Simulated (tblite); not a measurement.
**AlH2S2Cl (SMILES [SH][Al]([SH])[Cl]) at GFN2-xTB**

What is the electronic atomisation energy of AlH2S2Cl at GFN2-xTB? 

The results are computed with tblite 0.8.0.

22 further runs of the same task are left out: 22 set aside as unsound or not needed.

## Step 1: The structure to begin with

AlH2S2Cl has 6 atoms, charge 0, and is taken as a singlet. As SMILES, `[SH][Al]([SH])[Cl]`. The shape was relaxed beforehand at GFN2-xTB. This is one conformer, not always the lowest.

Bond lengths: S1–Al2 2.195 Å, Al2–S3 2.195 Å, Al2–Cl4 2.031 Å, S1–H5 1.330 Å, S3–H6 1.330 Å. Angles: S1–Al2–S3 117.1°, S1–Al2–Cl4 121.4°, S3–Al2–Cl4 121.4°, Al2–S1–H5 92.5°, Al2–S3–H6 92.5°.

## Step 2: Vibrational wavenumbers at GFN2-xTB

Input file geom.xyz:

```xyz
6

S     -0.409499     1.742172    -1.209766
Al    -0.013483    -0.060929    -0.022906
S      1.214054     0.177302     1.780712
Cl    -0.751198    -1.872204    -0.570092
H     -1.134464     1.067669    -2.098210
H      1.136791    -1.118010     2.074063
```

Input file calc.py:

```python
import json
import numpy as np
from tblite.interface import Calculator
from tblite.interface import symbols_to_numbers
from ase.data import atomic_masses

symbols = list(map(str, np.loadtxt("geom.xyz", skiprows=2, usecols=0, dtype=str, ndmin=1)))
numbers = np.array(symbols_to_numbers(symbols))
positions = np.loadtxt("geom.xyz", skiprows=2, usecols=(1, 2, 3), ndmin=2) / 0.5291772

calculator = Calculator("GFN2-xTB", numbers, positions, charge=0, uhf=0)
calculator.set("verbosity", 0)
calculator.set("accuracy", 0.01)
wfn = calculator.singlepoint()
h = 0.005  # bohr
n = positions.size
H, D = np.zeros((n, n)), np.zeros((n, 3))
for a in range(n):
    g, d = [], []
    for sign in (1, -1):
        x = positions.ravel().copy()
        x[a] += sign * h
        calculator.update(x.reshape(-1, 3))
        y = calculator.singlepoint()
        g.append(y.get('gradient').ravel())
        d.append(y.get('dipole'))
    H[a], D[a] = (g[0] - g[1]) / (2 * h), (d[0] - d[1]) / (2 * h)
mass = np.repeat(atomic_masses[numbers], 3)
H = (H + H.T) / 2 / np.sqrt(np.outer(mass, mass))
# project out translations and rotations
com = positions - atomic_masses[numbers] @ positions / atomic_masses[numbers].sum()
T = [np.tile(v, len(numbers)) for v in np.eye(3)] + [np.cross(com, v).ravel() for v in np.eye(3)]
U, sv, _ = np.linalg.svd((np.array(T) * np.sqrt(mass)).T)
Q = U[:, (sv > 1e-3 * sv.max()).sum():]
w, V = np.linalg.eigh(Q.T @ H @ Q)
freq = np.sign(w) * np.sqrt(np.abs(w)) * 5140.487
inten = (((Q @ V).T / np.sqrt(mass)) @ D) ** 2
inten = inten.sum(axis=1) * 974.88
print(f"E = {wfn.get('energy'):.8f} Eh, max gradient {np.abs(wfn.get('gradient')).max():.2e} Eh/bohr")
print("mode   frequency/cm^-1   IR/(km/mol)")
for i, (v, s) in enumerate(zip(freq, inten), 1):
    print(f"{i:4d} {v:14.2f} {s:14.3f}")
zpe = freq[freq > 0].sum() / 2 / 219474.63
print(f"imaginary modes: {(freq < -10).sum()}, zero-point energy {zpe:.6f} Eh = {zpe * 627.5095:.4f} kcal/mol")
out = {k: np.asarray(wfn.get(k)).tolist() for k in ("energy", "gradient", "charges", "dipole", "orbital-energies", "orbital-occupations")}
out.update(symbols=symbols, positions=(positions * 0.529177210903).tolist(), frequencies=freq.tolist(), intensities=inten.tolist(), zpe=zpe)
json.dump(out, open("results.json", "w"))
```

Started as:

```console
$ python calc.py
```

Log:

```text
E = -13.26942957 Eh, max gradient 1.60e-05 Eh/bohr
mode   frequency/cm^-1   IR/(km/mol)
   1         101.86          3.755
   2         119.40         17.485
   3         165.68          0.000
   4         184.15          4.688
   5         199.42         80.606
   6         359.20          0.012
   7         520.81         40.598
   8         533.83          0.002
   9         561.80         91.456
  10         632.89        146.404
  11        2386.94        177.860
  12        2387.49         21.638
imaginary modes: 0, zero-point energy 0.018575 Eh = 11.6560 kcal/mol
```

Wall time 0.67 s (1 thread of Intel Xeon at 2.70GHz, shared host).

## Step 3: The Al atom: the energy at GFN2-xTB

Input file start.xyz:

```xyz
1

Al     0.000000     0.000000     0.000000
```

Input file calc.py:

```python
import json
import numpy as np
from tblite.interface import Calculator
from tblite.interface import symbols_to_numbers

symbols = list(map(str, np.loadtxt("start.xyz", skiprows=2, usecols=0, dtype=str, ndmin=1)))
numbers = np.array(symbols_to_numbers(symbols))
positions = np.loadtxt("start.xyz", skiprows=2, usecols=(1, 2, 3), ndmin=2) / 0.529177210903

xtb = Calculator("GFN2-xTB", numbers, positions, charge=0, uhf=1)
xtb.set("accuracy", 0.1)
xtb.add("spin-polarization", 1.0)
wfn = xtb.singlepoint()

print(f"Energy: {wfn.get('energy') * 27.211386:.8f} eV")
eps = np.atleast_2d(wfn.get("orbital-energies")) * 27.211386
occ = np.atleast_2d(wfn.get("orbital-occupations"))
filled = occ.sum(axis=0) if eps.shape[0] == 1 else occ[0]
homo = np.nonzero(filled > 0.5)[0].max()
print(f"HOMO {eps[0, homo]:.4f} eV")
if homo + 1 < eps.shape[1]:
    print(f"LUMO {eps[0, homo + 1]:.4f} eV, gap {eps[0, homo + 1] - eps[0, homo]:.4f} eV")
mu = wfn.get("dipole") * 2.541746
print(f"|mu|: {np.linalg.norm(mu):.4f} D, components " + " ".join(f"{c:.4f}" for c in mu))
q = wfn.get("charges")
print("Charges:", " ".join(f"{s}{i + 1}={c:+.4f}" for i, (s, c) in enumerate(zip(symbols, q))))
out = {k: np.asarray(wfn.get(k)).tolist() for k in ("energy", "gradient", "charges", "dipole", "orbital-energies", "orbital-occupations")}
out.update(symbols=symbols, positions=(positions * 0.529177210903).tolist())
json.dump(out, open("results.json", "w"))
```

Started as:

```console
$ python calc.py
```

Log:

```text
------------------------------------------------------------
  cycle        total energy    energy error   density error
------------------------------------------------------------
      1    -0.9123161114787  -9.1231611E-01   2.0412415E-01
      2    -0.9123161114787   0.0000000E+00   1.2247449E-01
      3    -0.9123161114787   0.0000000E+00   7.3477345E-06
      4    -0.9123161114787   0.0000000E+00   5.7335701E-15
------------------------------------------------------------

 total:                                   0.001 sec
Energy: -24.82538586 eV
HOMO -9.7056 eV
LUMO -6.3081 eV, gap 3.3974 eV
|mu|: 0.0000 D, components 0.0000 0.0000 0.0000
Charges: Al1=-0.0000
```

Run time: 0.2 s. Hardware: 1 thread of Intel Xeon at 2.70GHz, shared host.

## Step 4: The Cl atom: a single-point energy at GFN2-xTB

Input file molecule.xyz:

```xyz
1
start geometry
Cl     0.000000     0.000000     0.000000
```

Input file run.py:

```python
import json
import numpy as np
from tblite.interface import Calculator
from tblite.interface import symbols_to_numbers

symbols = list(map(str, np.loadtxt("molecule.xyz", skiprows=2, usecols=0, dtype=str, ndmin=1)))
numbers = np.array(symbols_to_numbers(symbols))
positions = np.loadtxt("molecule.xyz", skiprows=2, usecols=(1, 2, 3), ndmin=2) / 0.529177210903

calculator = Calculator("GFN2-xTB", numbers, positions, charge=0, uhf=1)
calculator.set("verbosity", 0)
calculator.set("accuracy", 0.1)
calculator.add("spin-polarization", 1.0)
sp = calculator.singlepoint()

print(f"E(total): {sp.get('energy') * 627.5095:.8f} kcal/mol")
eps = np.atleast_2d(sp.get("orbital-energies")) * 27.211386
occ = np.atleast_2d(sp.get("orbital-occupations"))
filled = occ.sum(axis=0) if eps.shape[0] == 1 else occ[0]
homo = np.nonzero(filled > 0.5)[0].max()
print("  MO   occupation   energy/eV")
for i in range(max(0, homo - 4), min(eps.shape[1], homo + 5)):
    print(f"{i + 1:4d} {filled[i]:10.4f} {eps[0, i]:12.4f}")
mu = sp.get("dipole") * 2.541746
print(f"Dipole moment: {np.linalg.norm(mu):.4f} D, components " + " ".join(f"{c:.4f}" for c in mu))
q = sp.get("charges")
print("Charges:", " ".join(f"{s}{i + 1}={c:+.4f}" for i, (s, c) in enumerate(zip(symbols, q))))
out = {k: np.asarray(sp.get(k)).tolist() for k in ("energy", "gradient", "charges", "dipole", "orbital-energies", "orbital-occupations")}
out.update(symbols=symbols, positions=(positions * 0.529177210903).tolist())
json.dump(out, open("results.json", "w"))
```

Run the same way, it converges to -4.49055 Eh (log not shown).

## Step 5: The H atom: the energy at GFN2-xTB

Input file calc.py:

```python
import json
import numpy as np
from tblite.interface import Calculator
from tblite.interface import symbols_to_numbers

geometry = """
H      0.000000     0.000000     0.000000
"""
lines = [l.split() for l in geometry.strip().splitlines()]
symbols = [l[0] for l in lines]
numbers = np.array(symbols_to_numbers(symbols))
positions = np.array([l[1:4] for l in lines], float) / 0.5291772

calculator = Calculator("GFN2-xTB", numbers, positions, charge=0, uhf=1)
calculator.set("accuracy", 0.1)
calculator.add("spin-polarization", 1.0)
sp = calculator.singlepoint()

print(f"E(total): {sp.get('energy') * 627.5095:.8f} kcal/mol")
eps = np.atleast_2d(sp.get("orbital-energies")) * 27.211386
occ = np.atleast_2d(sp.get("orbital-occupations"))
filled = occ.sum(axis=0) if eps.shape[0] == 1 else occ[0]
homo = np.nonzero(filled > 0.5)[0].max()
print("  MO   occupation   energy/eV")
for i in range(max(0, homo - 4), min(eps.shape[1], homo + 5)):
    print(f"{i + 1:4d} {filled[i]:10.4f} {eps[0, i]:12.4f}")
mu = sp.get("dipole") * 2.541746
print(f"dipole: {np.linalg.norm(mu):.4f} D, components " + " ".join(f"{c:.4f}" for c in mu))
q = sp.get("charges")
print("Charges:", " ".join(f"{s}{i + 1}={c:+.4f}" for i, (s, c) in enumerate(zip(symbols, q))))
out = {k: np.asarray(sp.get(k)).tolist() for k in ("energy", "gradient", "charges", "dipole", "orbital-energies", "orbital-occupations")}
out.update(symbols=symbols, positions=(positions * 0.529177210903).tolist())
json.dump(out, open("results.json", "w"))
```

Run the same way, it converges to -0.42930 Eh (log not shown).

## Step 6: The S atom: a single-point energy at GFN2-xTB

Input file calc.py:

```python
"""GFN2-xTB single point with ASE"""
import json
import numpy as np
from ase import Atoms
from ase.units import Bohr
from tblite.ase import TBLite
from ase.units import Hartree
from ase.units import Debye

molecule = Atoms(["S"], positions=Bohr * np.array([
    [0.000000, 0.000000, 0.000000],
]))
start = molecule.get_positions()

molecule.calc = TBLite(
    method="GFN2-xTB",
    charge=0,
    multiplicity=3,
    accuracy=0.1,
    spin_polarization=1.0,
    verbosity=0,
)
print(f"Potential energy: {molecule.get_potential_energy() / Hartree:.6f} Eh")
print(f"Dipole: {np.linalg.norm(molecule.get_dipole_moment()) / Debye:.4f} D")
for a, q in zip(molecule, molecule.get_charges()):
    print(f"{a.symbol}{a.index + 1} {q:+.4f}")
json.dump(dict(energy=molecule.get_potential_energy(), forces=molecule.get_forces().tolist(), dipole=molecule.get_dipole_moment().tolist(), charges=molecule.get_charges().tolist(),
               symbols=molecule.get_chemical_symbols(), start=start.tolist(), final=molecule.positions.tolist()), open("results.json", "w"))
```

Run the same way, it converges to -3.17746 Eh (log not shown).

## Step 7: Outcome

Level: GFN2-xTB.

```
                                      quantity         value
                        molecule: total energy  -13.26943 Eh
                       molecule: dipole moment        3.11 D
                         molecule: HOMO energy     -11.11 eV
                         molecule: LUMO energy      -7.43 eV
                       molecule: HOMO–LUMO gap       3.67 eV
            molecule: largest force on an atom    0.001 eV/Å
          molecule: lowest harmonic wavenumber      102 cm⁻¹
         molecule: highest harmonic wavenumber     2387 cm⁻¹
                   molecule: zero-point energy   48.8 kJ/mol
                         Al atom: total energy   -0.91232 Eh
                        Al atom: dipole moment        0.00 D
Al atom: HOMO energy (as the program lists it)      -9.71 eV
Al atom: LUMO energy (as the program lists it)      -6.31 eV
             Al atom: largest force on an atom    0.000 eV/Å
                         Cl atom: total energy   -4.49055 Eh
                        Cl atom: dipole moment        0.00 D
Cl atom: HOMO energy (as the program lists it)     -13.11 eV
Cl atom: LUMO energy (as the program lists it)      -0.58 eV
             Cl atom: largest force on an atom    0.000 eV/Å
                          H atom: total energy   -0.42930 Eh
                         H atom: dipole moment        0.00 D
 H atom: HOMO energy (as the program lists it)     -12.66 eV
              H atom: largest force on an atom    0.000 eV/Å
                          S atom: total energy   -3.17746 Eh
                         S atom: dipole moment        0.00 D
              S atom: largest force on an atom    0.000 eV/Å
                 electronic atomisation energy     17.771 eV
```

**Reading.** Taking the molecule apart into free atoms costs 17.77 eV (410 kcal/mol), before zero-point energy and without spin-orbit coupling. Tight-binding and semi-empirical models aren't fitted to free atoms, so this value can be far from the true one. All 12 modes (molecule) are real, so the shape is a minimum at this level. Mulliken charges (molecule) run from -0.29 on S3 to +0.38 on Al2.
